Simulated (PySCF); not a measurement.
# C₁₇H₂₃OS₂+: NMR shifts, electronic excitations

What do calculations give for the NMR shifts, electronic excitations of C₁₇H₂₃OS₂+ (`CC(C)(C)C1=CC(=Cc2scc[s+]2)C=C(C(C)(C)C)O1`)?

Programs: PySCF 2.14.0, with routines of our own; each step states its level. All values are computed. Atoms count from 0.

### 1 The starting structure

43 atoms, charge 1, multiplicity 1; geometry from: GFN2-xTB.

### 2 NMR shifts: GIAO wB97X/pcSseg-0

Job settings and geometry (Å):

```
{"job": {"kind": "nmr", "basis": "pcSseg-0", "pop": false, "xc": "wB97X", "scf": {"guess": "atom"}}, "charge": 1, "multiplicity": 1}
C     -2.934237    -1.970408    -0.944873
C     -1.813934    -2.460960    -0.015872
C     -2.360508    -2.623476     1.411234
C     -1.281944    -3.802000    -0.519564
C     -0.737840    -1.400651     0.024417
C      0.584406    -1.583623    -0.246171
C      1.496210    -0.493339    -0.192823
C      2.844259    -0.729241    -0.513710
C      3.894001     0.152291    -0.640759
S      5.467977    -0.473490    -1.048022
C      6.264196     1.061307    -1.107267
C      5.523747     2.141291    -0.850932
S      3.851001     1.880990    -0.482442
C      0.939243     0.756146     0.186394
C     -0.393078     0.861253     0.462056
C     -1.114627     2.117845     0.894010
C     -0.190631     3.334461     0.907909
C     -2.273635     2.362377    -0.083515
C     -1.674013     1.873425     2.304662
O     -1.201725    -0.195428     0.369800
H     -3.350094    -1.031030    -0.591019
H     -3.732748    -2.705663    -0.973272
H     -2.560228    -1.830324    -1.956589
H     -3.131752    -3.387899     1.419153
H     -2.797223    -1.694393     1.768060
H     -1.569801    -2.925566     2.094361
H     -2.097710    -4.518900    -0.545890
H     -0.513869    -4.198446     0.139552
H     -0.882365    -3.714484    -1.526949
H      0.948104    -2.558725    -0.517452
H      3.099845    -1.763384    -0.706838
H      7.310351     1.066622    -1.352055
H      5.869968     3.157944    -0.848024
H      1.563713     1.624742     0.271363
H     -0.762698     4.214777     1.187544
H      0.237423     3.513258    -0.075207
H      0.610949     3.214170     1.631996
H     -1.899146     2.535612    -1.089732
H     -2.835712     3.237388     0.228078
H     -2.951428     1.513676    -0.103952
H     -2.188537     2.765317     2.650338
H     -2.381845     1.048851     2.302704
H     -0.873353     1.644620     3.004578
```

With the program's defaults for keys left out, this is: GIAO wB97X/pcSseg-0 NMR shielding, non-relativistic, gas phase.

Started as:

```console
> OMP_NUM_THREADS=1 python large_run.py task.json out
```

The driver reads the jobs from task.json and runs them one after another.

Output:

```text
final grid: 309301 points
cycle   1  E = -1529.9804910367  dE =  9.258e+00  |g| = 1.051e+00  |ddm| = 7.175e+00
cycle   2  E = -1530.1323980514  dE = -1.519e-01  |g| = 7.498e-01  |ddm| = 2.269e+00
cycle   3  E = -1530.2674698232  dE = -1.351e-01  |g| = 1.163e-01  |ddm| = 9.664e-01
cycle   4  E = -1530.2707028287  dE = -3.233e-03  |g| = 6.308e-02  |ddm| = 2.816e-01
cycle   5  E = -1530.2718175273  dE = -1.115e-03  |g| = 1.154e-02  |ddm| = 1.023e-01
cycle   6  E = -1530.2718758444  dE = -5.832e-05  |g| = 6.595e-03  |ddm| = 2.711e-02
cycle   7  E = -1530.2719034999  dE = -2.766e-05  |g| = 2.434e-03  |ddm| = 1.911e-02
cycle   8  E = -1530.2719127855  dE = -9.286e-06  |g| = 1.018e-03  |ddm| = 1.260e-02
cycle   9  E = -1530.2719136865  dE = -9.010e-07  |g| = 3.230e-04  |ddm| = 4.958e-03
cycle  10  E = -1530.2719133181  dE =  3.684e-07  |g| = 1.356e-04  |ddm| = 1.529e-03
cycle  11  E = -1530.2719137087  dE = -3.907e-07  |g| = 5.889e-05  |ddm| = 5.306e-04
converged SCF energy = -1530.2719137087

GIAO shielding tensors (ppm)
atom      isotropic    diamagn.    paramagn.     s11        s22        s33       span
  0 C      166.990     245.220     -78.229    147.259    158.191    195.521     48.262
  1 C      156.702     234.552     -77.849    143.022    150.854    176.231     33.210
  2 C      165.743     244.890     -79.147    146.428    155.323    195.477     49.049
  3 C      169.412     244.072     -74.660    155.901    158.178    194.158     38.257
  4 C       -3.976     256.053    -260.029   -122.890      0.877    110.085    232.976
  5 C       72.559     260.017    -187.459    -18.375     67.758    168.293    186.668
  6 C       28.374     268.043    -239.668    -59.547    -42.902    187.571    247.118
  7 C       82.720     247.908    -165.188     -0.367     94.714    153.813    154.180
  8 C       -0.289     264.842    -265.131    -81.393    -45.619    126.146    207.539
  9 S      274.298    1052.913    -778.615    147.939    293.346    381.608    233.669
 10 C       57.749     284.823    -227.074    -39.000     65.022    147.225    186.225
 11 C       59.509     281.367    -221.858    -34.187     76.772    135.942    170.129
 12 S      322.826    1056.638    -733.812    161.820    394.683    411.976    250.155
 13 C       77.497     259.690    -182.193    -14.461     62.464    184.488    198.948
 14 C       -5.757     256.317    -262.074   -124.225     -4.014    110.967    235.192
 15 C      156.113     235.057     -78.943    142.548    150.058    175.733     33.185
 16 C      169.381     245.260     -75.879    155.787    158.560    193.796     38.010
 17 C      166.720     245.259     -78.539    146.543    157.861    195.757     49.214
 18 C      165.884     245.044     -79.160    146.271    155.717    195.663     49.392
 19 O       33.746     416.053    -382.308   -170.368    -86.803    358.407    528.775
 20 H       31.191      29.155       2.036     24.846     31.780     36.946     12.099
 21 H       31.699      37.260      -5.561     27.071     29.141     38.885     11.814
 22 H       31.934      29.412       2.523     28.741     28.852     38.210      9.468
 23 H       31.645      36.900      -5.255     27.103     28.881     38.950     11.847
 24 H       31.333      28.811       2.523     25.364     31.761     36.876     11.512
 25 H       31.915      29.365       2.550     28.484     29.105     38.157      9.673
 26 H       31.632      36.104      -4.472     26.831     29.333     38.732     11.901
 27 H       31.574      29.083       2.491     27.136     29.671     37.916     10.780
 28 H       31.663      28.327       3.337     27.382     29.588     38.020     10.638
 29 H       26.216      33.040      -6.824     20.178     24.736     33.735     13.557
 30 H       26.358      29.426      -3.067     19.115     27.166     32.795     13.680
 31 H       26.165      27.661      -1.496     22.324     25.432     30.738      8.414
 32 H       26.297      28.034      -1.737     21.897     26.204     30.791      8.894
 33 H       25.600      32.650      -7.050     17.069     23.720     36.011     18.942
 34 H       31.570      35.678      -4.108     26.586     29.661     38.464     11.878
 35 H       31.546      29.154       2.391     27.062     29.929     37.646     10.584
 36 H       31.530      29.817       1.714     27.121     29.877     37.592     10.471
 37 H       31.867      29.554       2.313     28.302     29.163     38.136      9.834
 38 H       31.657      36.272      -4.615     27.091     29.047     38.831     11.740
 39 H       31.146      29.988       1.157     24.706     31.562     37.169     12.463
 40 H       31.629      35.939      -4.309     27.059     28.894     38.935     11.877
 41 H       31.298      29.778       1.520     25.266     31.500     37.128     11.862
 42 H       31.937      29.473       2.464     28.328     29.333     38.149      9.821
```

It took 61 s on 1 thread of Arm Neoverse V2, shared host; peak memory 0.85 GiB.

Shifts follow as δ = σ(reference) − σ, with reference shieldings (ppm) from runs at the same level and on the same kind of geometry: 1H TMS 33.42, 13C TMS 198.9, 17O H2O 341.2. The references are single molecules in the gas phase, so shifts against H2O, NH3, PH3, H3PO4 or CFCl3 are not on the usual liquid scales and can be off by tens of ppm. Atoms listed in one row are averaged.

| atoms | environment | σ (ppm) | δ (ppm) |
| --- | --- | --- | --- |
| C14 | alkene carbon bearing oxygen | -5.8 | 204.7 |
| C4 | alkene carbon bearing oxygen | -4.0 | 202.9 |
| C8 | substituted aromatic carbon next to the ring sulfur | -0.3 | 199.2 |
| C6 | fully substituted alkene carbon | 28.4 | 170.6 |
| C10 | aromatic CH next to the ring sulfur | 57.7 | 141.2 |
| C11 | aromatic CH next to the ring sulfur | 59.5 | 139.4 |
| C5 | β carbon of an enol-ether or enamine type C=C | 72.6 | 126.4 |
| C13 | β carbon of an enol-ether or enamine type C=C | 77.5 | 121.4 |
| C7 | alkene CH | 82.7 | 116.2 |
| C15 | allylic quaternary sp3 carbon | 156.1 | 42.8 |
| C1 | allylic quaternary sp3 carbon | 156.7 | 42.2 |
| C16, C17, C18 | methyl carbon | 167.3 | 31.6 |
| C0, C2, C3 | methyl carbon | 167.4 | 31.6 |
| H33 | hydrogen on a β carbon of an enol-ether or enamine type C=C | 25.60 | 7.82 |
| H31 | hydrogen on an aromatic CH next to the ring sulfur | 26.16 | 7.26 |
| H29 | hydrogen on a β carbon of an enol-ether or enamine type C=C | 26.22 | 7.20 |
| H32 | hydrogen on an aromatic CH next to the ring sulfur | 26.30 | 7.12 |
| H30 | hydrogen on an alkene CH | 26.36 | 7.06 |
| H34, H35, H36, H37, H38 and 4 more | hydrogen on a methyl carbon | 31.58 | 1.84 |
| H20, H21, H22, H23, H24 and 4 more | hydrogen on a methyl carbon | 31.62 | 1.80 |
| S9 | aromatic ring sulfur | 274 | – |
| S12 | aromatic ring sulfur | 323 | – |
| O19 | ether oxygen | 33.7 | 307.4 |

Ring of atoms C4, C5, C6, C13, C14, O19: NICS(0) -3.7, NICS(1) -7.4, NICS(1)zz -10.5 ppm (means of both faces).

Ring of atoms C8, S9, C10, C11, S12: NICS(0) -12.0, NICS(1) -9.0, NICS(1)zz -12.9 ppm (means of both faces).

### 3 NMR shifts: GIAO OLYP/pcseg-0

Settings changed since step 2:

```diff
@@ -1,2 +1,2 @@
-{"job": {"kind": "nmr", "basis": "pcSseg-0", "pop": false, "xc": "wB97X", "scf": {"guess": "atom"}}, "charge": 1, "multiplicity": 1}
+{"job": {"kind": "nmr", "basis": "pcseg-0", "pop": false, "xc": "OLYP"}, "charge": 1, "multiplicity": 1}
 C     -2.934237    -1.970408    -0.944873
```

Method: GIAO OLYP/pcseg-0 NMR shielding, non-relativistic, gas phase.

Output:

```text
start: PBE on a coarse grid of 34896 points
cycle   1  E = -1528.7830763671  dE =  2.715e+00  |g| = 7.857e-01  |ddm| = 7.317e+00
cycle   2  E = -1528.4056012630  dE =  3.775e-01  |g| = 1.391e+00  |ddm| = 2.990e+00
cycle   3  E = -1528.9053521390  dE = -4.998e-01  |g| = 3.421e-01  |ddm| = 2.195e+00
cycle   4  E = -1528.9432681309  dE = -3.792e-02  |g| = 9.954e-02  |ddm| = 7.488e-01
cycle   5  E = -1528.9446678926  dE = -1.400e-03  |g| = 7.612e-02  |ddm| = 2.786e-01
cycle   6  E = -1528.9463630797  dE = -1.695e-03  |g| = 2.264e-02  |ddm| = 1.450e-01
cycle   7  E = -1528.9464736597  dE = -1.106e-04  |g| = 8.173e-03  |ddm| = 3.620e-02
final grid: 309301 points
cycle   8  E = -1529.8440779669  dE = -3.183e-03  |g| = 6.326e-02  |ddm| = 3.210e-01
cycle   9  E = -1529.8419296501  dE =  2.148e-03  |g| = 1.122e-01  |ddm| = 2.197e-01
cycle  10  E = -1529.8448937447  dE = -2.964e-03  |g| = 1.838e-02  |ddm| = 1.578e-01
cycle  11  E = -1529.8449393178  dE = -4.557e-05  |g| = 1.111e-02  |ddm| = 4.069e-02
cycle  12  E = -1529.8449780755  dE = -3.876e-05  |g| = 2.382e-03  |ddm| = 2.145e-02
cycle  13  E = -1529.8449790798  dE = -1.004e-06  |g| = 4.639e-04  |ddm| = 4.126e-03
cycle  14  E = -1529.8449809746  dE = -1.895e-06  |g| = 2.294e-04  |ddm| = 1.285e-03
cycle  15  E = -1529.8449797360  dE =  1.239e-06  |g| = 5.034e-05  |ddm| = 5.621e-04
converged SCF energy = -1529.8449797360

GIAO shielding tensors (ppm)
atom      isotropic    diamagn.    paramagn.     s11        s22        s33       span
  0 C      172.404     246.534     -74.130    154.400    164.162    198.648     44.248
  1 C      163.357     238.314     -74.957    152.461    159.916    177.695     25.234
  2 C      170.954     245.976     -75.022    153.137    161.357    198.368     45.232
  3 C      174.867     245.626     -70.760    162.175    164.676    197.748     35.573
  4 C       38.823     257.024    -218.201    -48.283     42.090    122.663    170.946
  5 C       96.883     260.101    -163.218     25.538     90.714    174.395    148.857
  6 C       74.089     269.374    -195.286     12.762     20.806    188.698    175.936
  7 C      102.288     248.740    -146.452     38.584    108.407    159.874    121.290
  8 C       52.522     264.928    -212.406      3.013     24.461    130.091    127.079
  9 S      264.687    1052.559    -787.872    182.361    295.568    316.132    133.771
 10 C       85.725     282.915    -197.190     17.864     87.676    151.634    133.769
 11 C       85.317     280.397    -195.080     20.531     94.963    140.456    119.925
 12 S      315.235    1056.853    -741.618    199.789    342.131    403.784    203.995
 13 C      102.709     260.408    -157.699     30.045     88.016    190.066    160.022
 14 C       38.111     257.318    -219.207    -48.508     39.271    123.569    172.077
 15 C      162.988     238.626     -75.638    152.496    159.207    177.261     24.765
 16 C      174.842     246.866     -72.024    162.247    164.911    197.368     35.121
 17 C      172.127     246.516     -74.390    153.765    163.738    198.877     45.112
 18 C      171.142     246.095     -74.953    153.223    161.599    198.606     45.383
 19 O       87.712     415.171    -327.459    -86.247     -3.334    352.717    438.964
 20 H       31.103      29.620       1.483     25.039     31.761     36.509     11.470
 21 H       31.704      36.886      -5.182     27.458     29.256     38.399     10.941
 22 H       31.862      29.937       1.925     28.642     29.114     37.829      9.187
 23 H       31.631      36.520      -4.890     27.441     28.984     38.468     11.027
 24 H       31.244      29.277       1.966     25.590     31.696     36.445     10.855
 25 H       31.831      29.775       2.056     28.708     29.034     37.750      9.041
 26 H       31.678      35.775      -4.097     27.295     29.484     38.256     10.962
 27 H       31.568      29.571       1.997     27.266     29.849     37.590     10.324
 28 H       31.646      28.936       2.710     27.507     29.750     37.681     10.174
 29 H       26.613      33.261      -6.648     20.941     24.942     33.955     13.014
 30 H       26.594      29.349      -2.756     19.804     27.100     32.876     13.072
 31 H       26.305      28.029      -1.725     22.544     25.660     30.710      8.166
 32 H       26.341      28.616      -2.275     22.038     26.295     30.689      8.651
 33 H       26.041      32.760      -6.719     17.979     24.168     35.978     17.999
 34 H       31.609      35.458      -3.849     27.045     29.789     37.992     10.947
 35 H       31.551      29.772       1.779     27.114     30.200     37.338     10.224
 36 H       31.543      30.331       1.212     27.182     30.162     37.285     10.102
 37 H       31.807      30.071       1.736     28.541     29.095     37.784      9.243
 38 H       31.663      36.001      -4.339     27.453     29.158     38.377     10.923
 39 H       31.059      30.384       0.675     24.918     31.553     36.707     11.789
 40 H       31.619      35.663      -4.043     27.381     28.995     38.481     11.100
 41 H       31.206      30.172       1.034     25.496     31.455     36.669     11.173
 42 H       31.856      29.894       1.962     28.631     29.170     37.768      9.137
```

Wall time 17 s (1 thread of Arm Neoverse V2, shared host); peak memory 0.58 GiB.

[end of part 1 of 2]
